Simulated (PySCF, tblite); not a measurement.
# C6H14S2Si: geometry, infrared bands and NMR shifts

Aim: predict the infrared bands and NMR shifts of C6H14S2Si (`CS[SiH2]SCC1CCC1`).

The runs use tblite 0.8.0 and PySCF 2.14.0, with density-fitted response routines of our own; the level of theory stands in each step. All values are computed, except where a source is named. Atoms count from 0, in the outputs and in this text.

## Step 1: Starting geometry

23 atoms, charge 0, multiplicity 1; geometry from: force field or distance geometry start.

Bonds of the start (Å): C0–S1 1.82, S1–Si2 2.13, Si2–S3 2.17, S3–C4 1.81, C4–C5 1.50, C5–C6 1.51, C6–C7 1.52, C7–C8 1.52, C8–C5 1.51, C0–H9 1.12, C0–H10 1.08, C0–H11 1.13, Si2–H12 1.48, Si2–H13 1.47, C4–H14 1.12, C4–H15 1.11, C5–H16 1.10, C6–H17 1.10, C6–H18 1.11, C7–H19 1.11, C7–H20 1.12, C8–H21 1.10, C8–H22 1.10.

## Step 2: Geometry optimisation with GFN2-xTB

Job settings and geometry (Å):

```
{"job": {"kind": "relax", "xc": "GFN2-xTB", "basis": "xTB"}, "charge": 0, "multiplicity": 1}
C      5.123200     0.015300     0.124100
S      3.953500    -0.940100     1.139800
Si     2.039800    -0.016400     0.993000
S      0.914100    -1.115800    -0.496900
C     -0.473500    -0.152500    -1.135500
C     -1.528300     0.122500    -0.102100
C     -2.711400     0.934200    -0.581700
C     -3.546800     0.060200     0.332800
C     -2.493400    -1.015800     0.137900
H      5.349000    -0.540800    -0.817200
H      6.068000     0.175600     0.625400
H      4.589100     0.982000    -0.122700
H      2.195600     1.399600     0.586200
H      1.358700    -0.105100     2.289500
H     -0.061800     0.840500    -1.448200
H     -0.928100    -0.593300    -2.044400
H     -1.171100     0.508000     0.861700
H     -2.884100     0.716800    -1.644600
H     -2.688500     2.004700    -0.291100
H     -4.548600    -0.195900    -0.063400
H     -3.553500     0.429400     1.386700
H     -2.274800    -1.612800     1.040800
H     -2.731700    -1.600500    -0.760000
```

Started as:

```
$ OMP_NUM_THREADS=1 python probes_run.py task.json out
```

The driver reads the jobs from task.json and runs them one after another.

The log of the run:

```text
step      E/eV     max force
  0    -767.82351    1.983
  1    -768.05090    0.792
  2    -768.14699    0.741
  3    -768.23483    0.623
  4    -768.28861    0.447
  5    -768.31916    0.330
  6    -768.33567    0.237
  7    -768.34558    0.194
  8    -768.35297    0.172
  9    -768.35959    0.164
 10    -768.36590    0.186
 11    -768.37245    0.152
 12    -768.37895    0.184
 13    -768.38500    0.171
 14    -768.39041    0.149
 15    -768.39553    0.186
 16    -768.40134    0.172
 17    -768.40860    0.214
 18    -768.41719    0.230
 19    -768.42622    0.215
 20    -768.43430    0.199
 21    -768.44068    0.154
 22    -768.44595    0.126
 23    -768.45042    0.128
 24    -768.45436    0.146
 25    -768.45814    0.169
 26    -768.46153    0.132
 27    -768.46450    0.112
 28    -768.46750    0.118
 29    -768.47068    0.139
 30    -768.47367    0.121
 31    -768.47604    0.102
 32    -768.47780    0.108
 33    -768.47949    0.136
 34    -768.48155    0.148
 35    -768.48369    0.104
 36    -768.48532    0.102
 37    -768.48640    0.080
 38    -768.48732    0.078
 39    -768.48835    0.082
 40    -768.48946    0.069
 41    -768.49048    0.078
 42    -768.49136    0.068
 43    -768.49225    0.073
 44    -768.49326    0.078
 45    -768.49435    0.082
 46    -768.49543    0.085
 47    -768.49649    0.090
 48    -768.49769    0.084
 49    -768.49919    0.087
 50    -768.50115    0.105
 51    -768.50343    0.146
 52    -768.50550    0.141
 53    -768.50737    0.093
 54    -768.50949    0.113
 55    -768.51141    0.104
 56    -768.51294    0.100
 57    -768.51390    0.078
 58    -768.51482    0.082
 59    -768.51581    0.076
 60    -768.51761    0.091
 61    -768.51871    0.086
 62    -768.52019    0.090
 63    -768.52161    0.080
 64    -768.52326    0.100
 65    -768.52471    0.125
 66    -768.52580    0.151
 67    -768.52711    0.109
 68    -768.52892    0.074
 69    -768.53092    0.102
 70    -768.53303    0.099
 71    -768.53447    0.084
 72    -768.53610    0.096
 73    -768.53789    0.089
 74    -768.53930    0.100
 75    -768.54056    0.096
 76    -768.54153    0.083
 77    -768.54287    0.065
 78    -768.54413    0.081
 79    -768.54623    0.098
 80    -768.54783    0.103
 81    -768.54905    0.105
 82    -768.54999    0.094
 83    -768.55103    0.078
 84    -768.55215    0.079
 85    -768.55312    0.066
 86    -768.55391    0.074
 87    -768.55465    0.066
 88    -768.55550    0.049
 89    -768.55603    0.043
 90    -768.55647    0.043
 91    -768.55692    0.048
 92    -768.55747    0.046
 93    -768.55809    0.058
 94    -768.55869    0.056
 95    -768.55929    0.048
 96    -768.55993    0.056
 97    -768.56059    0.063
 98    -768.56112    0.054
 99    -768.56148    0.049
100    -768.56176    0.047
101    -768.56209    0.061
102    -768.56250    0.071
103    -768.56294    0.057
104    -768.56329    0.034
105    -768.56343    0.031
106    -768.56358    0.044
107    -768.56379    0.054
108    -768.56407    0.047
109    -768.56433    0.031
110    -768.56453    0.029
111    -768.56469    0.028
112    -768.56486    0.030
113    -768.56505    0.028
114    -768.56521    0.027
115    -768.56534    0.022
116    -768.56546    0.023
117    -768.56561    0.031
118    -768.56581    0.031
119    -768.56602    0.031
120    -768.56623    0.033
121    -768.56642    0.032
122    -768.56664    0.031
123    -768.56690    0.035
124    -768.56721    0.036
125    -768.56752    0.034
126    -768.56780    0.037
127    -768.56805    0.033
128    -768.56827    0.028
129    -768.56844    0.024
130    -768.56858    0.024
131    -768.56870    0.025
132    -768.56882    0.023
133    -768.56891    0.017
134    -768.56897    0.015
135    -768.56902    0.019
136    -768.56908    0.023
137    -768.56915    0.021
138    -768.56923    0.019
139    -768.56932    0.021
140    -768.56942    0.031
141    -768.56958    0.044
142    -768.56984    0.051
143    -768.57024    0.053
144    -768.57071    0.043
145    -768.57112    0.038
146    -768.57144    0.045
147    -768.57175    0.052
148    -768.57212    0.060
149    -768.57244    0.035
150    -768.57271    0.036
151    -768.57287    0.035
152    -768.57313    0.039
153    -768.57342    0.036
154    -768.57375    0.036
155    -768.57401    0.031
156    -768.57421    0.030
157    -768.57433    0.026
158    -768.57426    0.078
159    -768.57450    0.026
160    -768.57454    0.016
161    -768.57460    0.014
162    -768.57464    0.013
163    -768.57471    0.015
164    -768.57475    0.018
165    -768.57479    0.017
166    -768.57482    0.012
167    -768.57485    0.011
168    -768.57488    0.013
169    -768.57492    0.014
170    -768.57495    0.012
171    -768.57498    0.012
172    -768.57501    0.009
```

Along the way: (not every step is listed)

| step | energy from step 0 (eV) | largest force (eV/Å) |
| --- | --- | --- |
| 0 | 0.0000 | 1.9833 |
| 1 | -0.2274 | 0.7919 |
| 2 | -0.3235 | 0.7411 |
| 3 | -0.4113 | 0.6227 |
| 4 | -0.4651 | 0.4473 |
| 5 | -0.4956 | 0.3299 |
| 6 | -0.5122 | 0.2371 |
| 7 | -0.5221 | 0.1943 |
| 8 | -0.5295 | 0.1720 |
| 23 | -0.6269 | 0.1280 |
| 38 | -0.6638 | 0.0782 |
| 53 | -0.6839 | 0.0928 |
| 68 | -0.7054 | 0.0742 |
| 83 | -0.7275 | 0.0785 |
| 98 | -0.7376 | 0.0536 |
| 113 | -0.7415 | 0.0279 |
| 128 | -0.7448 | 0.0281 |
| 143 | -0.7467 | 0.0534 |
| 158 | -0.7507 | 0.0785 |
| 167 | -0.7513 | 0.0112 |
| 168 | -0.7514 | 0.0135 |
| 169 | -0.7514 | 0.0136 |
| 170 | -0.7514 | 0.0124 |
| 171 | -0.7515 | 0.0118 |
| 172 | -0.7515 | 0.0090 |

Distances of close pairs at the start and the end, largest changes first:

| bond | before (Å) | after (Å) | change (Å) |
| --- | --- | --- | --- |
| C0–H11 | 1.132 | 1.085 | -0.047 |
| C0–H9 | 1.116 | 1.085 | -0.031 |
| C5–C6 | 1.513 | 1.542 | +0.029 |
| C7–H20 | 1.117 | 1.088 | -0.029 |
| C4–H14 | 1.120 | 1.091 | -0.029 |
| Si2–S3 | 2.167 | 2.139 | -0.028 |
| C5–C8 | 1.512 | 1.539 | +0.027 |
| Si2–H12 | 1.481 | 1.459 | -0.022 |

The final coordinates are the input of the step that follows.

## Step 3: Vibrational analysis with GFN2-xTB

Job settings and geometry (Å):

```
{"job": {"kind": "ir", "xc": "GFN2-xTB", "basis": "xTB"}, "charge": 0, "multiplicity": 1}
C      4.592464    -0.482604    -0.052863
S      3.816604    -0.344844     1.590362
Si     1.865851     0.366035     1.099113
S      1.153924    -0.662361    -0.635952
C     -0.282614     0.370059    -1.091131
C     -1.356297     0.386842    -0.026769
C     -2.738254     0.898450    -0.481671
C     -3.384634    -0.381120     0.070792
C     -1.988667    -0.972275     0.319846
H      4.007210    -1.155004    -0.671879
H      5.585760    -0.887351     0.108052
H      4.659428     0.499807    -0.508888
H      1.906986     1.786520     0.767219
H      1.072443     0.076483     2.279313
H      0.080196     1.375255    -1.309151
H     -0.656365    -0.081717    -2.010196
H     -0.987303     0.915196     0.855568
H     -2.818330     0.991897    -1.563095
H     -3.064420     1.829670    -0.023976
H     -4.008649    -0.930114    -0.630678
H     -3.947662    -0.213997     0.986203
H     -1.799276    -1.333614     1.328035
H     -1.713148    -1.751292    -0.388175
```

The log of the run:

```text
mode    cm-1     km/mol
  1      24.2      0.94
  2      26.8      0.29
  3      53.1      3.96
  4      55.8      2.76
  5      76.8      1.23
  6     116.3      2.78
  7     118.7      1.85
  8     125.4      1.60
  9     204.0      0.42
 10     219.0      0.66
 11     356.5      0.85
 12     401.3      0.58
 13     468.2     71.56
 14     492.0     37.54
 15     557.2     71.41
 16     590.4      4.81
 17     685.5     53.80
 18     698.5    408.46
 19     724.5     61.51
 20     734.8     15.14
 21     758.4    191.57
 22     796.2      0.76
 23     817.9      0.52
 24     863.3      3.69
 25     914.6      1.06
 26     948.5      0.16
 27     962.2      1.74
 28    1000.1      0.44
 29    1036.7      0.14
 30    1041.1      0.12
 31    1057.6      2.25
 32    1087.8      0.16
 33    1150.6      0.52
 34    1172.9      0.56
 35    1187.3      0.05
 36    1213.8      1.97
 37    1231.1      7.56
 38    1247.6      1.73
 39    1252.7      2.19
 40    1260.4      1.79
 41    1268.6      6.87
 42    1319.8      1.11
 43    1331.9      4.59
 44    1448.2      4.61
 45    1448.6      5.51
 46    1454.5      8.65
 47    1472.4      0.33
 48    1474.9      0.17
 49    1493.6      0.33
 50    2277.9    214.84
 51    2357.3    155.71
 52    2952.3     39.31
 53    2969.6     24.22
 54    2994.6      2.38
 55    3000.4      7.26
 56    3008.6      2.13
 57    3016.6     24.86
 58    3020.4     72.05
 59    3023.1     42.23
 60    3026.3     77.18
 61    3034.5      3.60
 62    3042.6      6.49
 63    3062.2      2.94
```

The strongest bands and the atoms that carry them (share of the mass-weighted mode):

| cm⁻¹ | km/mol | atoms |
| --- | --- | --- |
| 468 | 71.6 | H13 43 %, H12 35 %, Si2 17 % |
| 557 | 71.4 | Si2 48 %, S1 19 %, S3 15 %, H13 14 % |
| 698 | 408.5 | H12 37 %, H13 34 % |
| 758 | 191.6 | H13 46 %, H12 41 % |
| 2278 | 214.8 | H12 95 % |
| 2357 | 155.7 | H13 96 % |
| 3020 | 72.0 | H21 41 %, H19 21 %, H22 14 %, H17 11 % |
| 3026 | 77.2 | H20 59 %, H21 13 %, H18 11 % |

## Step 4: Shielding tensors: PBE0/pcSseg-1

The job, as its differences from that of step 3:

```diff
@@ -1,2 +1,2 @@
-{"job": {"kind": "ir", "xc": "GFN2-xTB", "basis": "xTB"}, "charge": 0, "multiplicity": 1}
+{"job": {"kind": "nmr", "xc": "PBE0", "basis": "pcSseg-1"}, "charge": 0, "multiplicity": 1}
 C      4.592464    -0.482604    -0.052863
```

Method: GIAO PBE0/pcSseg-1 NMR shielding, non-relativistic, gas phase.

The log of the run:

```text
coarse grid: 20072 points
cycle   1  E = -1322.0868019856  dE =  8.940e-01  |g| = 4.088e-01  |ddm| = 4.352e+00
cycle   2  E = -1322.0793017613  dE =  7.500e-03  |g| = 4.593e-01  |ddm| = 1.002e+00
cycle   3  E = -1322.1351804129  dE = -5.588e-02  |g| = 5.226e-02  |ddm| = 5.527e-01
cycle   4  E = -1322.1358208888  dE = -6.405e-04  |g| = 1.624e-02  |ddm| = 8.429e-02
cycle   5  E = -1322.1358843468  dE = -6.346e-05  |g| = 5.335e-03  |ddm| = 2.801e-02
cycle   6  E = -1322.1358904453  dE = -6.098e-06  |g| = 1.765e-03  |ddm| = 7.839e-03
final grid: 177880 points
cycle   7  E = -1322.1954924173  dE = -5.366e-05  |g| = 1.001e-02  |ddm| = 3.858e-02
cycle   8  E = -1322.1954770501  dE =  1.537e-05  |g| = 1.265e-02  |ddm| = 2.017e-02
cycle   9  E = -1322.1955173054  dE = -4.026e-05  |g| = 6.887e-04  |ddm| = 1.215e-02
cycle  10  E = -1322.1955174133  dE = -1.079e-07  |g| = 2.586e-04  |ddm| = 1.205e-03
cycle  11  E = -1322.1955174298  dE = -1.650e-08  |g| = 6.591e-05  |ddm| = 3.148e-04
cycle  12  E = -1322.1955174308  dE = -1.017e-09  |g| = 1.917e-05  |ddm| = 7.389e-05
cycle  13  E = -1322.1955174309  dE = -9.095e-11  |g| = 3.502e-06  |ddm| = 2.131e-05
converged SCF energy = -1322.1955174309

GIAO shielding tensors (ppm)
atom      isotropic    diamagn.    paramagn.     s11        s22        s33       span
  0 C      173.248     250.673     -77.425    164.883    167.694    187.166     22.282
  1 S      711.200    1058.422    -347.222    617.581    661.188    854.830    237.250
  2 Si     359.728     880.140    -520.412    306.944    362.181    410.059    103.115
  3 S      685.931    1060.759    -374.828    566.295    603.216    888.282    321.987
  4 C      145.266     250.819    -105.553    123.727    146.904    165.167     41.440
  5 C      149.979     246.134     -96.155    135.764    149.931    164.243     28.479
  6 C      159.085     250.916     -91.831    144.355    150.330    182.570     38.214
  7 C      171.560     255.062     -83.501    161.909    169.199    183.574     21.665
  8 C      160.501     246.651     -86.150    147.489    152.373    181.642     34.153
  9 H       29.315      31.431      -2.116     22.182     30.433     35.328     13.146
 10 H       29.781      26.957       2.824     23.803     26.805     38.735     14.932
 11 H       29.740      29.669       0.071     24.822     27.119     37.279     12.457
 12 H       26.253      30.796      -4.542     21.338     26.153     31.269      9.931
 13 H       26.486      30.552      -4.066     21.197     26.669     31.591     10.394
 14 H       28.887      33.097      -4.210     22.795     29.486     34.380     11.586
 15 H       29.387      33.380      -3.994     23.467     28.905     35.787     12.320
 16 H       29.584      33.794      -4.210     24.756     31.260     32.736      7.980
 17 H       30.143      31.028      -0.886     26.597     28.990     34.841      8.244
 18 H       29.531      30.116      -0.586     26.005     26.922     35.665      9.661
 19 H       29.868      29.148       0.719     25.999     26.665     36.940     10.941
 20 H       29.753      29.622       0.131     26.526     26.881     35.851      9.325
 21 H       29.417      31.205      -1.789     25.108     28.765     34.378      9.270
 22 H       29.722      31.836      -2.114     25.359     30.881     32.924      7.565
```

Wall time 1.8 min (1 thread of Arm Neoverse N1, shared host); peak memory 1.1 GiB.

Shifts follow as δ = σ(reference) − σ, with reference shieldings (ppm) from runs at the same level and on the same kind of geometry: ¹H TMS 31.72, ¹³C TMS 186.9, ²⁹Si TMS 349.2, ³³S CS2 504. The references are single molecules in the gas phase. Atoms listed in one row are averaged.

| atoms | environment | σ (ppm) | δ (ppm) | δ scaled to CDCl3 |
| --- | --- | --- | --- | --- |
| C4 | sp3 CH2 bonded to S | 145.3 | 41.7 | 34.3 |
| C5 | sp3 CH in a ring | 150.0 | 36.9 | 34.1 |
| C6, C8 | sp3 CH2 in a ring | 159.8 | 27.1 | 24.6 |
| C7 | sp3 CH2 in a ring | 171.6 | 15.4 | 13.1 |
| C0 | methyl carbon bonded to S | 173.2 | 13.7 | 7.0 |
| H12, H13 | hydrogen on a silicon bonded to 2 S | 26.37 | 5.35 | – |
| H14, H15 | hydrogen on an sp3 CH2 bonded to S | 29.14 | 2.58 | 2.54 |
| H18, H21 | hydrogen on an sp3 CH2 in a ring | 29.47 | 2.24 | 2.22 |
| H16 | hydrogen on an sp3 CH in a ring | 29.58 | 2.13 | 2.12 |
| H9, H10, H11 | hydrogen on a methyl carbon bonded to S | 29.61 | 2.11 | 2.09 |
| H20 | hydrogen on an sp3 CH2 in a ring | 29.75 | 1.96 | 1.96 |
| H19 | hydrogen on an sp3 CH2 in a ring | 29.87 | 1.85 | 1.85 |
| H17, H22 | hydrogen on an sp3 CH2 in a ring | 29.93 | 1.78 | 1.79 |
| S3 | sulfur bonded to C, Si | 686 | -182 | – |
| S1 | sulfur bonded to C, Si | 711 | -207 | – |
| Si2 | silicon bonded to 2 S, 2 H | 359.7 | -10.6 | – |

The scaled column applies a straight-line fit of computed shieldings to shifts measured in CDCl3, with any fitted terms for Cl, Br or S neighbours (root-mean-square error 0.16 ppm for H, 1.9 ppm for C).

Charges from the same density, by scheme (e):

| atoms | Mulliken | IAO | Hirshfeld | ESP fit |
| --- | --- | --- | --- | --- |
| C0 | -0.40 | -0.50 | -0.12 | -0.38 |
| S1 | -0.30 | -0.17 | -0.10 | -0.23 |
| Si2 | 0.54 | 0.61 | 0.28 | 0.25 |
| S3 | -0.28 | -0.20 | -0.08 | -0.21 |
| C4 | -0.25 | -0.32 | -0.07 | -0.60 |
| C5 | -0.40 | -0.11 | -0.03 | 0.39 |
| C6, C8 | -0.13 | -0.27 | -0.07 | -0.27 |
| C7 | -0.23 | -0.27 | -0.07 | 0.06 |

Mayer bond orders: C0–S1 0.99, S1–Si2 1.00, Si2–S3 0.95, S3–C4 1.00, C4–C5 0.99, C5–C6 1.00, C6–C7 1.05, C7–C8 1.05, C8–C5 1.00.

Ring of atoms C5, C6, C7, C8: NICS(0) 0.7, NICS(1) -0.1, NICS(1)zz 4.7 ppm (means of both faces).

## Step 5: What came out

| quantity | value |
| --- | --- |
| strongest single infrared mode (GFN2-xTB) | 698 cm⁻¹, 408 km/mol |
| zero-point energy (GFN2-xTB) | 116.1 kcal/mol |
| ¹³C shifts against TMS (PBE0/pcSseg-1, means over atoms taken as alike) | 41.7, 36.9, 27.1, 15.4, 13.7 ppm |
| ¹H shifts against TMS (PBE0/pcSseg-1, means over atoms taken as alike) | 5.35, 2.58, 2.24, 2.13, 2.11, 1.96, 1.85, 1.78 ppm |
| ³³S shifts against CS2 (PBE0/pcSseg-1) | -182, -207 ppm |
| ²⁹Si shifts against TMS (PBE0/pcSseg-1) | -10.6 ppm |

What this shows: The optimisation took 172 steps and gained 0.751 eV; among the close pairs (by a distance rule), C0–H11 changed most, from 1.132 to 1.085 Å. No mode is imaginary among the 63: a minimum at this level. The strongest single mode, at 698 cm⁻¹, moves mainly H12 and H13. GFN2-xTB is a fitted tight-binding method: band positions and strengths are rough. Its intensities can rank the bands wrongly. At PBE0/pcSseg-1: The largest span, 322 ppm, is at S3, where the paramagnetic term is -375 ppm.
